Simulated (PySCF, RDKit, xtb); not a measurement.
# Which structure has the formula [ZnInSiH4]+?, part 2 of 3

Given the formula [ZnInSiH4]+ (charge +1) and nothing else, which arrangement of the atoms is the most stable in the gas at 400 K, and what are its properties?

xtb, the unnamed code and PySCF; isolated molecules. Earlier steps stand in the parts before.

## (6) Relaxing the best candidates

3 candidates are relaxed at PBE0-D3(BJ)/def2-SVP (chosen among the lowest in one piece). The first, c430ar:

input.xyz reads:

```xyz
7
H4InSiZn
In     3.241902     0.171083    -0.258285
Si    -0.994827    -2.222838     1.176301
Zn     0.984441    -1.108415     0.509456
H     -1.555425    -1.489475     2.346362
H     -0.627716    -3.620295     1.541516
H     -1.937933    -2.197420     0.022594
H      4.683291     0.993168    -0.748175
```

run.py reads:

```python
# [SiH3][Zn][InH+]
from pyscf import gto, dft
from pyscf.geomopt.geometric_solver import kernel as optimise

mol = gto.Mole()
mol.atom = 'input.xyz'
mol.charge = 1
mol.basis = 'def2-svp'
mol.verbose = 3
mol.max_memory = 3720
mol.ecp = {'In': 'def2-svp'}
mol.spin = 0
mol.build()

mf = dft.RKS(mol)
mf.xc = 'pbe0'
mf = mf.density_fit(auxbasis='def2-universal-jkfit')
mf.conv_tol = 1e-09
mf.max_cycle = 100
mf.grids.level = 3
mf.disp = 'd3bj'
converged, mol_eq = optimise(mf, maxsteps=120, convergence_set='GAU')
print('converged:', converged)
print(mol_eq.tostring())

mf.reset(mol_eq)
mol = mol_eq
mf.kernel()
if not mf.converged:
    mf = mf.newton().run(mf.mo_coeff, mf.mo_occ)
e_final = mf.e_tot
print('E(%s) = %.9f' % ('PBE0', e_final))
```

Command:

```sh
OMP_NUM_THREADS=2 python run.py
```

Standard output:

```text
#|     Arguments passed to driver run_optimizer():      |#
convergence_set           GAU
maxiter                   120
----------------------------------------------------------
Custom engine selected.
Bonds will be generated from interatomic distances less than 1.20 times sum of covalent radii
21 internal coordinates being used (instead of 21 Cartesians)
Internal coordinate system (atoms numbered from 1):
Distance 1-3
Distance 1-7
Distance 2-3
Distance 2-4
Distance 2-5
Distance 2-6
Angle 3-2-4
Angle 3-2-5
Angle 3-2-6
Angle 4-2-5
Angle 4-2-6
Angle 5-2-6
LinearAngleX 3-1-7
LinearAngleY 3-1-7
LinearAngleX 1-3-2
LinearAngleY 1-3-2
Translation-X 1-7
Translation-Y 1-7
Translation-Z 1-7
Rotation-A 1-7
Rotation-B 1-7
Rotation-C 1-7
> ===== Optimization Info: ====
> Job type: Energy minimization
> Maximum number of optimization cycles: 120
> Initial / maximum trust radius (Angstrom): 0.100 / 0.300
> Convergence Criteria:
> Will converge when all 5 criteria are reached:
>  |Delta-E| < 1.00e-06
>  RMS-Grad  < 3.00e-04
>  Max-Grad  < 4.50e-04
>  RMS-Disp  < 1.20e-03
>  Max-Disp  < 1.80e-03
> === End Optimization Info ===

Geometry optimization cycle 1
Cartesian coordinates (Angstrom)
 Atom        New coordinates             dX        dY        dZ
  In   3.241902   0.171083  -0.258285    0.000000  0.000000  0.000000
  Si  -0.994827  -2.222838   1.176301    0.000000  0.000000  0.000000
  Zn   0.984441  -1.108415   0.509456    0.000000  0.000000  0.000000
   H  -1.555425  -1.489475   2.346362    0.000000  0.000000  0.000000
   H  -0.627716  -3.620295   1.541516    0.000000  0.000000  0.000000
   H  -1.937933  -2.197420   0.022594    0.000000  0.000000  0.000000
   H   4.683291   0.993168  -0.748175    0.000000  0.000000  0.000000

WARN: Mole.unit (angstrom) is changed to Bohr

converged SCF energy = -2260.4519613219
--------------- DFRKS_Scanner gradients ---------------
         x                y                z
0 In    -0.0013660732    -0.0007864083     0.0004566355
1 Si     0.0021971327     0.0012342716    -0.0007437332
2 Zn    -0.0009334653    -0.0004992888     0.0003353539
3 H     0.0000422403    -0.0000950857    -0.0001348192
4 H    -0.0000679231     0.0001573335    -0.0000367751
5 H     0.0001035163    -0.0000036063     0.0001472021
6 H    -0.0000073127     0.0000268821     0.0000107103
----------------------------------------------
cycle 1: E = -2260.45196132  dE = -2260.45  norm(grad) = 0.00330502
Step    0 : Gradient = 1.249e-03/2.628e-03 (rms/max) Energy = -2260.4519613219
Hessian Eigenvalues: 5.00000e-02 5.00000e-02 5.00000e-02 ... 1.72954e-01 2.50000e-01 2.50000e-01

Geometry optimization cycle 2
Cartesian coordinates (Angstrom)
 Atom        New coordinates             dX        dY        dZ
  In   3.256158   0.178472  -0.263562    0.014256  0.007389 -0.005277
  Si  -1.002123  -2.227264   1.178555   -0.007296 -0.004426  0.002254
  Zn   0.986809  -1.107521   0.507983    0.002368  0.000894 -0.001473
   H  -1.562397  -1.493364   2.349111   -0.006972 -0.003889  0.002749
   H  -0.634443  -3.625077   1.543967   -0.006727 -0.004782  0.002451
   H  -1.945748  -2.201964   0.024560   -0.007815 -0.004544  0.001966
   H   4.697838   1.000000  -0.753407    0.014547  0.006832 -0.005232
converged SCF energy = -2260.45202916199
--------------- DFRKS_Scanner gradients ---------------
         x                y                z
0 In    -0.0002732978    -0.0001592909     0.0000880907
1 Si     0.0010620380     0.0005942161    -0.0003545271
2 Zn    -0.0003965086    -0.0002072636     0.0001575452
3 H    -0.0001095646    -0.0000353449     0.0000552079
4 H    -0.0000896365    -0.0000756140     0.0000386781
5 H    -0.0001098390    -0.0000438510     0.0000045430
6 H    -0.0001128562    -0.0000376031     0.0000458636
----------------------------------------------
cycle 2: E = -2260.45202916  dE = -6.78401e-05  norm(grad) = 0.00141469
Step    1 : Displace = 1.125e-02/1.667e-02 (rms/max) Trust = 1.000e-01 (=) Grad = 5.347e-04/1.268e-03 (rms/max) E (change) = -2260.4520291620 (-6.784e-05) Quality = 1.301
Hessian Eigenvalues: 4.88124e-02 5.00000e-02 5.00000e-02 ... 1.74944e-01 2.49979e-01 2.50000e-01

Geometry optimization cycle 3
Cartesian coordinates (Angstrom)
 Atom        New coordinates             dX        dY        dZ
  In   3.262175   0.180807  -0.266327    0.006016  0.002335 -0.002765
  Si  -1.006184  -2.230030   1.179619   -0.004061 -0.002766  0.001064
  Zn   0.987632  -1.107722   0.506708    0.000823 -0.000201 -0.001275
   H  -1.564308  -1.494685   2.349962   -0.001912 -0.001321  0.000851
   H  -0.636372  -3.627097   1.544690   -0.001930 -0.002020  0.000722
   H  -1.948660  -2.203971   0.025056   -0.002911 -0.002007  0.000496
   H   4.705053   1.002138  -0.756361    0.007215  0.002138 -0.002954
converged SCF energy = -2260.45203826504
--------------- DFRKS_Scanner gradients ---------------
         x                y                z
0 In    -0.0000263089    -0.0000119235     0.0000068800
1 Si     0.0001946705     0.0001137589    -0.0000680746
2 Zn    -0.0000560876    -0.0000229930     0.0000423398
3 H    -0.0000560581    -0.0000359587     0.0000108756
4 H    -0.0000608472    -0.0000161159     0.0000166365
5 H    -0.0000463798    -0.0000257165     0.0000274634
6 H     0.0000224428     0.0000348267    -0.0000005851
----------------------------------------------
cycle 3: E = -2260.45203827  dE = -9.10305e-06  norm(grad) = 0.000275494
Step    2 : Displace = 4.809e-03/7.598e-03 (rms/max) Trust = 1.414e-01 (+) Grad = 1.041e-04/2.355e-04 (rms/max) E (change) = -2260.4520382650 (-9.103e-06) Quality = 1.066
Hessian Eigenvalues: 4.52990e-02 5.00000e-02 5.00000e-02 ... 1.74605e-01 2.49893e-01 2.50001e-01

Geometry optimization cycle 4
Cartesian coordinates (Angstrom)
 Atom        New coordinates             dX        dY        dZ
  In   3.262653   0.180181  -0.267081    0.000479 -0.000626 -0.000754
  Si  -1.006500  -2.230602   1.179508   -0.000316 -0.000572 -0.000111
  Zn   0.987739  -1.108209   0.505939    0.000107 -0.000486 -0.000769
   H  -1.563522  -1.494429   2.349822    0.000786  0.000256 -0.000141
   H  -0.635657  -3.627392   1.544480    0.000715 -0.000295 -0.000210
   H  -1.948559  -2.204193   0.024654    0.000100 -0.000222 -0.000402
   H   4.705620   1.001032  -0.756998    0.000567 -0.001106 -0.000636
converged SCF energy = -2260.45203857198
--------------- DFRKS_Scanner gradients ---------------
         x                y                z
0 In     0.0000261416     0.0000214453    -0.0000094894
1 Si     0.0000362528     0.0000261294    -0.0000154251
2 Zn    -0.0000077759     0.0000020983     0.0000243327
3 H    -0.0000241586    -0.0000089525     0.0000093270
4 H    -0.0000203465    -0.0000077855     0.0000077267
5 H    -0.0000190235    -0.0000056343     0.0000053852
6 H    -0.0000195068     0.0000087604     0.0000135443
----------------------------------------------
cycle 4: E = -2260.45203857  dE = -3.0694e-07  norm(grad) = 8.0459e-05
Step    3 : Displace = 4.429e-04/7.114e-04 (rms/max) Trust = 2.000e-01 (+) Grad = 3.041e-05/4.728e-05 (rms/max) E (change) = -2260.4520385720 (-3.069e-07) Quality = 1.124
Hessian Eigenvalues: 4.52990e-02 5.00000e-02 5.00000e-02 ... 1.74605e-01 2.49893e-01 2.50001e-01
Converged! =D

converged: True
In          3.26265343        0.18018148       -0.26708067
Si         -1.00649993       -2.23060181        1.17950804
Zn          0.98773937       -1.10820871        0.50593899
H          -1.56352216       -1.49442943        2.34982172
H          -0.63565718       -3.62739167        1.54447964
H          -1.94855928       -2.20419296        0.02465403
H           4.70561956        1.00103198       -0.75699784
converged SCF energy = -2260.45203857198
E(PBE0) = -2260.452038572
```

Wall time 32 s (2 threads of Arm Neoverse V1, shared host); peak memory 0.98 GiB.

Energy change by step (eV): 0.0000, -0.0018, -0.0021, -0.0021.

After the run. Bond lengths: In1–Zn3 2.726 Å, Si2–Zn3 2.385 Å, Si2–H4 1.491 Å, Si2–H5 1.491 Å, Si2–H6 1.491 Å, In1–H7 1.731 Å. Angles: In1–Zn3–Si2 179.8°, Zn3–In1–H7 179.9°, Zn3–Si2–H4 107.6°, Zn3–Si2–H5 107.6°, Zn3–Si2–H6 107.5°, H4–Si2–H5 111.3°, H4–Si2–H6 111.3°, H5–Si2–H6 111.3°.

## (7) The relaxed candidates

In the column r2SCAN-D4/def2-SVP, labels ending in r are relaxed at that level and the others are single points on GFN2-xTB geometries, so part of their difference is relaxation.

```tsv
label	spin	r2SCAN-D4/def2-SVP (kcal/mol)	PBE0-D3(BJ)/def2-SVP, relaxed (kcal/mol)	time	note
c430ar	singlet	-5.4	0.0	32 s	
c923	singlet	6.8	0.0	63 s	same minimum as c430ar
c498a	singlet	0.0	0.2	68 s
```

c430ar: Bond lengths: In1–Zn3 2.726 Å, Si2–Zn3 2.385 Å, Si2–H4 1.491 Å, Si2–H5 1.491 Å, Si2–H6 1.491 Å, In1–H7 1.731 Å. Angles: In1–Zn3–Si2 179.8°, Zn3–In1–H7 179.9°, Zn3–Si2–H4 107.6°, Zn3–Si2–H5 107.6°, Zn3–Si2–H6 107.5°, H4–Si2–H5 111.3°, H4–Si2–H6 111.3°, H5–Si2–H6 111.3°.

c923: Bond lengths: In1–Zn3 2.726 Å, Si2–Zn3 2.385 Å, Si2–H4 1.491 Å, In1–H5 1.731 Å, Si2–H6 1.491 Å, Si2–H7 1.491 Å. Angles: In1–Zn3–Si2 179.7°, Zn3–In1–H5 179.9°, Zn3–Si2–H4 107.4°, Zn3–Si2–H6 107.6°, Zn3–Si2–H7 107.6°, H4–Si2–H6 111.3°, H4–Si2–H7 111.3°, H6–Si2–H7 111.4°.

c498a: Bond lengths: In1–Si2 2.618 Å, In1–Zn3 2.679 Å, Si2–H4 1.489 Å, Si2–H5 1.489 Å, Si2–H6 1.489 Å, Zn3–H7 1.541 Å. Angles: Si2–In1–Zn3 179.8°, In1–Si2–H4 106.1°, In1–Si2–H5 106.1°, In1–Si2–H6 106.0°, In1–Zn3–H7 179.9°, H4–Si2–H5 112.6°, H4–Si2–H6 112.6°, H5–Si2–H6 112.6°.

## (8) Are they minima? Harmonic frequencies

The lowest few go on as finalists. In this search the thermal terms come from GFN2-xTB at its own nearest minimum. The first, c430ar:

start.xyz reads:

```xyz
7
c430ar
In     3.262653     0.180181    -0.267081
Si    -1.006500    -2.230602     1.179508
Zn     0.987739    -1.108209     0.505939
H     -1.563522    -1.494429     2.349822
H     -0.635657    -3.627392     1.544480
H     -1.948559    -2.204193     0.024654
H      4.705620     1.001032    -0.756998
```

Command:

```sh
xtb start.xyz --gfn 2 --ohess tight --chrg 1
```

Standard output, shortened:

```text
[...]
         ::                     SUMMARY                     ::
         :::::::::::::::::::::::::::::::::::::::::::::::::::::
         :: total energy              -5.121590583513 Eh    ::
         :: gradient norm              0.000045224211 Eh/a0 ::
         :: HOMO-LUMO gap              1.270435883387 eV    ::
         ::.................................................::
         :: SCC energy                -5.150787867640 Eh    ::
         :: -> isotropic ES            0.118509212962 Eh    ::
         :: -> anisotropic ES         -0.004894157447 Eh    ::
         :: -> anisotropic XC          0.002603111893 Eh    ::
         :: -> dispersion             -0.003100300903 Eh    ::
         :: repulsion energy           0.029197284127 Eh    ::
         :: add. restraining           0.000000000000 Eh    ::
         :: total charge               1.000000000000 e     ::
         :::::::::::::::::::::::::::::::::::::::::::::::::::::
[...]
          | TOTAL ENERGY               -5.121590583512 Eh   |
          | TOTAL ENTHALPY             -5.086376286629 Eh   |
          | TOTAL FREE ENERGY          -5.130045442926 Eh   |
          | GRADIENT NORM               0.000045200804 Eh/α |
[...]
```

## (9) Thermal terms of the finalists

As xtb prints them, at 298.15 K, with its own treatment of low modes (the shares below are weighted at 400 K all the same):

```tsv
label	SMILES	spin	lowest mode (cm⁻¹)	zero-point (kcal/mol)	G − E (kcal/mol)
c430ar	[SiH3][Zn][InH+]	singlet	20	16.2	-5.3
c498a	[SiH3][In+][ZnH]	singlet	50	15.9	-5.2
```

## (10) Putting it together

Energies in kcal/mol from c498a; G adds the thermal terms to the CCSD(T)/def2-SVP + MP2/def2-TZVPP - MP2/def2-SVP energy. The columns left of the relaxed level are at the tight-binding geometries, except for labels with r, relaxed at the screening level.

```tsv
label	SMILES	spin	r2SCAN-D4/def2-SVP	PBE0-D3(BJ)/def2-SVP	HF/def2-SVP	MP2/def2-SVP	CCSD(T)/def2-SVP + MP2/def2-TZVPP - MP2/def2-SVP	G	share at equilibrium	T1
c498a	[SiH3][In+][ZnH]	singlet	0.0	0.0	0.0	0.0	0.0	0.0	90.0 %	0.012
c430ar	[SiH3][Zn][InH+]	singlet	-5.4	-0.2	0.5	-0.1	1.9	1.7	10.0 %	0.011
```

Lowest found: c498a, `[SiH3][In+][ZnH]`, a singlet. Bond lengths: In1–Si2 2.618 Å, In1–Zn3 2.679 Å, Si2–H4 1.489 Å, Si2–H5 1.489 Å, Si2–H6 1.489 Å, Zn3–H7 1.541 Å. Angles: Si2–In1–Zn3 179.8°, In1–Si2–H4 106.1°, In1–Si2–H5 106.1°, In1–Si2–H6 106.0°, In1–Zn3–H7 179.9°, H4–Si2–H5 112.6°, H4–Si2–H6 112.6°, H5–Si2–H6 112.6°.

```xyz
7

In    1.0562   -0.8491    0.5940
Si   -0.8831   -2.5916    0.8306
Zn    3.0368    0.9379    0.3461
H    -0.5113   -3.7428   -0.0378
H    -0.9384   -2.9563    2.2734
H    -2.1173   -1.8992    0.3668
H     4.1756    1.9669    0.2049
```

## (11) Density, orbitals and dipole (PBE0/def2-TZVPD)

mol.xyz reads:

```xyz
7

In     1.056183    -0.849112     0.594012
Si    -0.883141    -2.591586     0.830642
Zn     3.036766     0.937918     0.346096
H     -0.511327    -3.742772    -0.037790
H     -0.938368    -2.956288     2.273378
H     -2.117283    -1.899157     0.366829
H      4.175559     1.966900     0.204945
```

calc.py reads:

```python
from pyscf import gto, dft

mol = gto.M(
    atom='mol.xyz',
    ecp={'In': 'def2-svp'},
    verbose=3,
    spin=0,
    basis='def2-tzvpd',
    charge=1,
    max_memory=3720,
)

calc0 = dft.RKS(mol, xc='pbe0')
calc0 = calc0.density_fit(auxbasis='def2-universal-jkfit')
calc0.max_cycle = 100
calc0.grids.level = 3
calc0.conv_tol = 1e-09
calc0.kernel()
if not calc0.converged:
    calc0 = calc0.newton().run(calc0.mo_coeff, calc0.mo_occ)

e_final = calc0.e_tot
print('E = %.10f Eh' % e_final)
grad = calc0.nuc_grad_method().kernel()
dip = calc0.dip_moment()
pop, q = calc0.mulliken_pop()
```

Command:

```sh
OMP_NUM_THREADS=2 python calc.py
```

Standard output:

```text
converged SCF energy = -2260.81187312648
E = -2260.8118731265 Eh
--------------- DFRKS gradients ---------------
         x                y                z
0 In     0.0012048773     0.0010605684    -0.0001106046
1 Si     0.0010783537     0.0009744442    -0.0001308147
2 Zn    -0.0008828859    -0.0008308363     0.0000835463
3 H     0.0004474881    -0.0021609847    -0.0014762561
4 H    -0.0002958861    -0.0008105053     0.0025121488
5 H    -0.0023218962     0.0010201098    -0.0007780179
6 H     0.0008202865     0.0007472072    -0.0000861077
----------------------------------------------

WARN: System has nonzero charge 1; the dipole moment is origin-dependent.
Location of origin: [0. 0. 0.]

Dipole moment(X, Y, Z, Debye):  5.24255, -3.92235,  2.82680
 ** Mulliken pop  **
pop of  0 In 4s           0.40770
pop of  0 In 5s          -0.85529
pop of  0 In 6s           1.63288
pop of  0 In 7s           0.81203
pop of  0 In 8s           1.18657
pop of  0 In 9s           0.22983
pop of  0 In 10s         -0.04328
pop of  0 In 4px         -0.13785
pop of  0 In 4py         -0.13731
pop of  0 In 4pz         -0.13504
pop of  0 In 5px          2.13332
pop of  0 In 5py          2.13216
pop of  0 In 5pz          2.12730
pop of  0 In 6px          0.21440
pop of  0 In 6py          0.17616
pop of  0 In 6pz          0.01572
pop of  0 In 7px          0.21637
pop of  0 In 7py          0.17768
pop of  0 In 7pz          0.01532
pop of  0 In 8px         -0.05431
pop of  0 In 8py         -0.04424
pop of  0 In 8pz         -0.00134
pop of  0 In 4dxy         1.75737
pop of  0 In 4dyz         1.76662
pop of  0 In 4dz^2        1.76516
pop of  0 In 4dxz         1.76593
pop of  0 In 4dx2-y2      1.76386
pop of  0 In 5dxy         0.22706
pop of  0 In 5dyz         0.22390
pop of  0 In 5dz^2        0.22434
pop of  0 In 5dxz         0.22409
pop of  0 In 5dx2-y2      0.22494
pop of  0 In 6dxy         0.00018
pop of  0 In 6dyz         0.01369
pop of  0 In 6dz^2        0.00611
pop of  0 In 6dxz         0.01434
pop of  0 In 6dx2-y2      0.02012
pop of  0 In 7dxy        -0.01355
pop of  0 In 7dyz        -0.00097
pop of  0 In 7dz^2       -0.00485
pop of  0 In 7dxz        -0.00040
pop of  0 In 7dx2-y2     -0.00094
pop of  0 In 4f-3         0.00193
pop of  0 In 4f-2         0.00139
pop of  0 In 4f-1         0.00067
pop of  0 In 4f+0         0.00078
pop of  0 In 4f+1         0.00082
pop of  0 In 4f+2         0.00011
pop of  0 In 4f+3         0.00210
pop of  0 In 5f-3         0.00018
pop of  0 In 5f-2         0.00004
pop of  0 In 5f-1         0.00007
pop of  0 In 5f+0         0.00002
pop of  0 In 5f+1         0.00008
pop of  0 In 5f+2         0.00000
pop of  0 In 5f+3         0.00012
pop of  1 Si 1s           2.00468
pop of  1 Si 2s           0.57228
pop of  1 Si 3s           1.39435
pop of  1 Si 4s           0.90287
pop of  1 Si 5s           0.71845
pop of  1 Si 6s           0.02063
pop of  1 Si 2px          1.37505
pop of  1 Si 2py          1.37580
pop of  1 Si 2pz          1.37887
pop of  1 Si 3px          0.56357
pop of  1 Si 3py          0.56311
pop of  1 Si 3pz          0.56126
pop of  1 Si 4px          0.18715
pop of  1 Si 4py          0.19105
pop of  1 Si 4pz          0.20688
pop of  1 Si 5px          0.50851
pop of  1 Si 5py          0.51540
pop of  1 Si 5pz          0.54323
pop of  1 Si 6px          0.14847
pop of  1 Si 6py          0.14246
pop of  1 Si 6pz          0.11749
pop of  1 Si 3dxy         0.01931
pop of  1 Si 3dyz         0.01964
pop of  1 Si 3dz^2        0.02479
pop of  1 Si 3dxz         0.00679
pop of  1 Si 3dx2-y2      0.00782
pop of  1 Si 4dxy         0.03261
pop of  1 Si 4dyz         0.01795
pop of  1 Si 4dz^2        0.02922
pop of  1 Si 4dxz         0.00860
pop of  1 Si 4dx2-y2      0.00396
pop of  1 Si 5dxy         0.00865
pop of  1 Si 5dyz         0.00340
pop of  1 Si 5dz^2        0.00673
pop of  1 Si 5dxz         0.00174
pop of  1 Si 5dx2-y2     -0.00001
pop of  1 Si 4f-3         0.00223
pop of  1 Si 4f-2         0.00160
pop of  1 Si 4f-1         0.00159
pop of  1 Si 4f+0         0.00326
pop of  1 Si 4f+1         0.00061
pop of  1 Si 4f+2         0.00124
pop of  1 Si 4f+3         0.00089
pop of  2 Zn 1s           1.99968
pop of  2 Zn 2s           2.00084
pop of  2 Zn 3s           1.19901
pop of  2 Zn 4s           0.77578
pop of  2 Zn 5s           0.99270
pop of  2 Zn 6s           0.57762
pop of  2 Zn 2px          1.99518
pop of  2 Zn 2py          1.99517
pop of  2 Zn 2pz          1.99513
pop of  2 Zn 3px          1.60342
pop of  2 Zn 3py          1.60160
pop of  2 Zn 3pz          1.59366
pop of  2 Zn 4px          0.40395
pop of  2 Zn 4py          0.40455
pop of  2 Zn 4pz          0.40713
pop of  2 Zn 5px          0.28643
pop of  2 Zn 5py          0.23463
pop of  2 Zn 5pz          0.00952
pop of  2 Zn 6px          0.05649
pop of  2 Zn 6py          0.04597
pop of  2 Zn 6pz          0.00004
pop of  2 Zn 7px         -0.00687
pop of  2 Zn 7py         -0.00558
pop of  2 Zn 7pz          0.00002
pop of  2 Zn 3dxy         1.07447
pop of  2 Zn 3dyz         1.08978
pop of  2 Zn 3dz^2        1.08700
pop of  2 Zn 3dxz         1.08903
pop of  2 Zn 3dx2-y2      1.08596
pop of  2 Zn 4dxy         0.64042
pop of  2 Zn 4dyz         0.64939
pop of  2 Zn 4dz^2        0.64814
pop of  2 Zn 4dxz         0.64880
pop of  2 Zn 4dx2-y2      0.64640
pop of  2 Zn 5dxy         0.25763
pop of  2 Zn 5dyz         0.24598
pop of  2 Zn 5dz^2        0.24756
pop of  2 Zn 5dxz         0.24676
pop of  2 Zn 5dx2-y2      0.24993
pop of  2 Zn 6dxy         0.03528
pop of  2 Zn 6dyz         0.01247
pop of  2 Zn 6dz^2        0.01958
pop of  2 Zn 6dxz         0.01255
pop of  2 Zn 6dx2-y2      0.01248
pop of  2 Zn 4f-3         0.00002
pop of  2 Zn 4f-2         0.00000
pop of  2 Zn 4f-1         0.00001
pop of  2 Zn 4f+0         0.00000
pop of  2 Zn 4f+1         0.00001
pop of  2 Zn 4f+2         0.00000
pop of  2 Zn 4f+3         0.00001
pop of  3 H 1s            0.23466
pop of  3 H 2s            0.52290
pop of  3 H 3s            0.16735
pop of  3 H 2px           0.00135
pop of  3 H 2py           0.00504
pop of  3 H 2pz           0.00303
pop of  3 H 3px           0.00612
pop of  3 H 3py          -0.00809
pop of  3 H 3pz           0.00033
pop of  4 H 1s            0.23466
pop of  4 H 2s            0.52290
pop of  4 H 3s            0.16731
pop of  4 H 2px           0.00101
pop of  4 H 2py           0.00140
pop of  4 H 2pz           0.00701
pop of  4 H 3px           0.00772
pop of  4 H 3py           0.00644
pop of  4 H 3pz          -0.01577
pop of  5 H 1s            0.23467
pop of  5 H 2s            0.52289
pop of  5 H 3s            0.16737
pop of  5 H 2px           0.00570
pop of  5 H 2py           0.00229
pop of  5 H 2pz           0.00144
pop of  5 H 3px          -0.01086
pop of  5 H 3py           0.00236
pop of  5 H 3pz           0.00684
pop of  6 H 1s            0.21338
pop of  6 H 2s            0.53251
pop of  6 H 3s            0.06098
pop of  6 H 2px           0.00351
pop of  6 H 2py           0.00297
pop of  6 H 2pz           0.00064
pop of  6 H 3px          -0.01480
pop of  6 H 3py          -0.01192
pop of  6 H 3pz           0.00065
 ** Mulliken atomic charges  **
charge of    0In =      0.94593
charge of    1Si =     -0.19419
charge of    2Zn =     -0.16575
charge of    3H =      0.06730
charge of    4H =      0.06731
charge of    5H =      0.06731
charge of    6H =      0.21208
```

Run time: 28 s. Hardware: 2 threads of Arm Neoverse V1, shared host; peak memory 1.6 GiB.

(Continued in part 3 of 3.)
